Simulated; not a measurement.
**AlSiH₃SBrF: two torsions**

Computed with an electronic-structure code. Level: RHF/def2-SVP.

## Step 1: The system as given

SMILES `[F][Al]([SH])[SiH2]Br`, 8 atoms, charge 0, spin multiplicity 1.

Atoms are counted from 1 here; the program's logs count them from 0.

Bond lengths: F1–Al2 1.683 Å, Al2–S3 2.189 Å, Al2–Si4 2.443 Å, S3–H6 1.365 Å, Si4–Br5 2.260 Å, Si4–H7 1.506 Å, Si4–H8 1.506 Å. Angles: F1–Al2–S3 118.0°, F1–Al2–Si4 122.0°, S3–Al2–Si4 120.0°, Al2–S3–H6 91.7°, Al2–Si4–Br5 104.6°, Al2–Si4–H7 113.8°, Al2–Si4–H8 114.1°, Br5–Si4–H7 108.1°, Br5–Si4–H8 108.3°, H7–Si4–H8 107.6°.

Coordinates:

```mol
AlBrFH3SSi
  3D, bonds by distance, orders not assigned

  8  7  0  0  0  0  0  0  0  0999 V2000
    0.3072   -1.7256    1.8045 F   0  0
    0.3860   -0.3736    0.8056 Al  0  0
    1.7585    1.2371    1.3645 S   0  0
   -0.9658   -0.1790   -1.2197 Si  0  0
   -0.5142    1.8886   -2.0113 Br  0  0
    2.1767    0.5535    2.4701 H   0  0
   -0.6070   -1.1785   -2.2877 H   0  0
   -2.4493   -0.2796   -0.9818 H   0  0
  1  2  8  0
  2  3  8  0
  2  4  8  0
  3  6  8  0
  4  5  8  0
  4  7  8  0
  4  8  8  0
M  END
```

This geometry comes from a loose relaxation at PBE in a small basis, which is not shown.

## Step 3: Setting up the map

- dihedral Si4–Al2–S3–H6: 10 values from −180 to 144 °, periodic
- dihedral S3–Al2–Si4–Br5: 10 values from −180 to 144 °, periodic

Energies count from the relaxed molecule at the same level. Points are written as (first, second).

(The set-up runs are not shown.)

## Step 4: Point (72°, 36°)

input.yaml

```yaml
crystal:
  periodic: [false, false, false]
  atoms:
    - { symbol: F, position_ang: [1.293324, -1.974318, 0.567005] }
    - { symbol: Al, position_ang: [0.918931, -0.379694, 0.301576] }
    - { symbol: S, position_ang: [2.309097, 0.73532, 1.551171] }
    - { symbol: Si, position_ang: [-1.094543, -0.20707, -1.103039] }
    - { symbol: Br, position_ang: [-0.668222, 1.827044, -1.9813] }
    - { symbol: H, position_ang: [1.533503, 0.971264, 2.615718] }
    - { symbol: H, position_ang: [-1.251399, -1.243119, -2.142715] }
    - { symbol: H, position_ang: [-2.368634, 0.003317, -0.383719] }
basis:
  gaussian: { orbitals: def2-SVP }
hamiltonian:
  xc: hf
output:
  forces: true
relax:
  f_tol: 0.02
  max_steps: 50
  escape_saddle: false
  constraints: [{ sites: [3, 1, 2, 5] }, { sites: [2, 1, 3, 4] }]
scf:
  lower_state_search: "off"
```

Launch:

```sh
$ dft run input.yaml --threads 1 --pin off --max-ram 2560MiB --backend cpu --events-out ev --progress --plain --runs-dir out
```

Q: Estimate wall time and peak memory on 1 thread of Arm Neoverse V1, shared host.

About 31 s, with a peak of 0.27 GiB.
